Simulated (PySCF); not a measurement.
# C4H5B: the cost of one run

The runs use PySCF 2.14.0; levels as typed in each script, gas phase, geometry from GFN2-xTB.

### 1 Where the work starts

SMILES `B1C=CC=C1`, 10 atoms, charge 0, spin multiplicity 1.

Bond lengths: B1–C2 1.576 Å, B1–C5 1.575 Å, B1–H6 1.165 Å, C2–C3 1.336 Å, C2–H7 1.078 Å, C3–C4 1.488 Å, C3–H8 1.079 Å, C4–C5 1.336 Å, C4–H9 1.079 Å, C5–H10 1.078 Å. Angles: C2–B1–C5 102.6°, C2–B1–H6 128.7°, C5–B1–H6 128.7°, B1–C2–C3 107.4°, B1–C2–H7 129.8°, C3–C2–H7 122.8°, C2–C3–C4 111.3°, C2–C3–H8 127.3°, C4–C3–H8 121.4°, C3–C4–C5 111.3°, C3–C4–H9 121.4°, C5–C4–H9 127.3°, B1–C5–C4 107.4°, B1–C5–H10 129.7°, C4–C5–H10 122.8°.

Geometry (Å):

| atom | x (Å) | y (Å) | z (Å) |
| --- | --- | --- | --- |
| B1 | 0.0033 | 1.3315 | 0.0000 |
| C2 | -1.2288 | 0.3484 | 0.0000 |
| C3 | -0.7457 | -0.8976 | 0.0000 |
| C4 | 0.7418 | -0.9005 | 0.0000 |
| C5 | 1.2298 | 0.3436 | 0.0000 |
| H6 | 0.0064 | 2.4965 | 0.0000 |
| H7 | -2.2847 | 0.5661 | 0.0000 |
| H8 | -1.3101 | -1.8176 | 0.0000 |
| H9 | 1.3026 | -1.8227 | 0.0000 |
| H10 | 2.2865 | 0.5571 | 0.0000 |

### 2 Localised orbitals (PBE0/def2-tzvp)

Contents of input.py:

```python
import numpy as np
from pyscf import gto, scf, dft, lo
from pyscf.data.elements import chemcore

def solve(mol, dm0=None, hcore=None):
    mf = (dft.UKS if mol.spin else dft.RKS)(mol, xc='pbe0')
    mf.grids.level = 3
    mf = mf.density_fit(auxbasis='def2-universal-jkfit')
    mf.conv_tol, mf.max_cycle = 1e-8, 80
    if hcore is not None:
        mf.get_hcore = lambda *args: hcore
    mf.kernel(dm0)
    if not mf.converged:
        mf = mf.newton().run(mf.mo_coeff, mf.mo_occ, max_cycle=30)
    assert mf.converged, 'SCF not converged'
    return mf

mol = gto.M(atom='''
B      0.00333     1.33151     0.00000
C     -1.22878     0.34843     0.00000
C     -0.74571    -0.89763     0.00000
C      0.74181    -0.90055     0.00000
C      1.22977     0.34359     0.00000
H      0.00639     2.49649     0.00000
H     -2.28465     0.56613     0.00000
H     -1.31012    -1.81760     0.00000
H      1.30261    -1.82273     0.00000
H      2.28649     0.55714     0.00000
''', basis='def2-tzvp', charge=0, spin=0, verbose=4)
mf = solve(mol)
occ_all = mf.mo_coeff[:, mf.mo_occ > 0]
occ = occ_all[:, chemcore(mol):]
loc = lo.ibo.ibo(mol, occ, iaos=lo.iao.iao(mol, occ_all))
fock, s = mf.get_fock(), mf.get_ovlp()
ortho = lo.orth_ao(mol, 'meta_lowdin')
ortho = lo.vec_lowdin(lo.iao.iao(mol, occ_all), s)
labels = lo.iao.reference_mol(mol).ao_labels(fmt=None)
vir = lo.vvo.livvo(mol, occ_all, mf.mo_coeff[:, mf.mo_occ == 0])
both = np.hstack([loc, vir])
p = (ortho.T @ s @ both) ** 2
pop = np.array([p[[l[0] == a for l in labels]].sum(0) for a in range(mol.natm)])
spd = np.array([[p[[l[0] == a and l[2][-1] == k for l in labels]].sum(0) for k in 'spd'] for a in range(mol.natm)])
eps = np.einsum('pi,pq,qi->i', both, fock, both)
for i in np.argsort(eps):
    top = np.argsort(-pop[:, i])[:3]
    print('%3d %s %9.4f Eh ' % (i + 1, 'occ' if i < loc.shape[1] else 'vir', eps[i]), '  '.join('%s%d %.3f' % (mol.atom_symbol(a), a + 1, pop[a, i]) for a in top))
np.savez('result.npz', c=both, nocc=loc.shape[1], pop=pop, spd=spd, eps=eps, e=mf.e_tot)
```

Run with:

```bash
> OMP_NUM_THREADS=1 python input.py
```

What time and memory should one allow on 1 thread of Intel Xeon Platinum 8259CL at 2.50GHz (Skylake/Cascade Lake), shared host?

About 26 s, with a peak of 0.68 GiB.
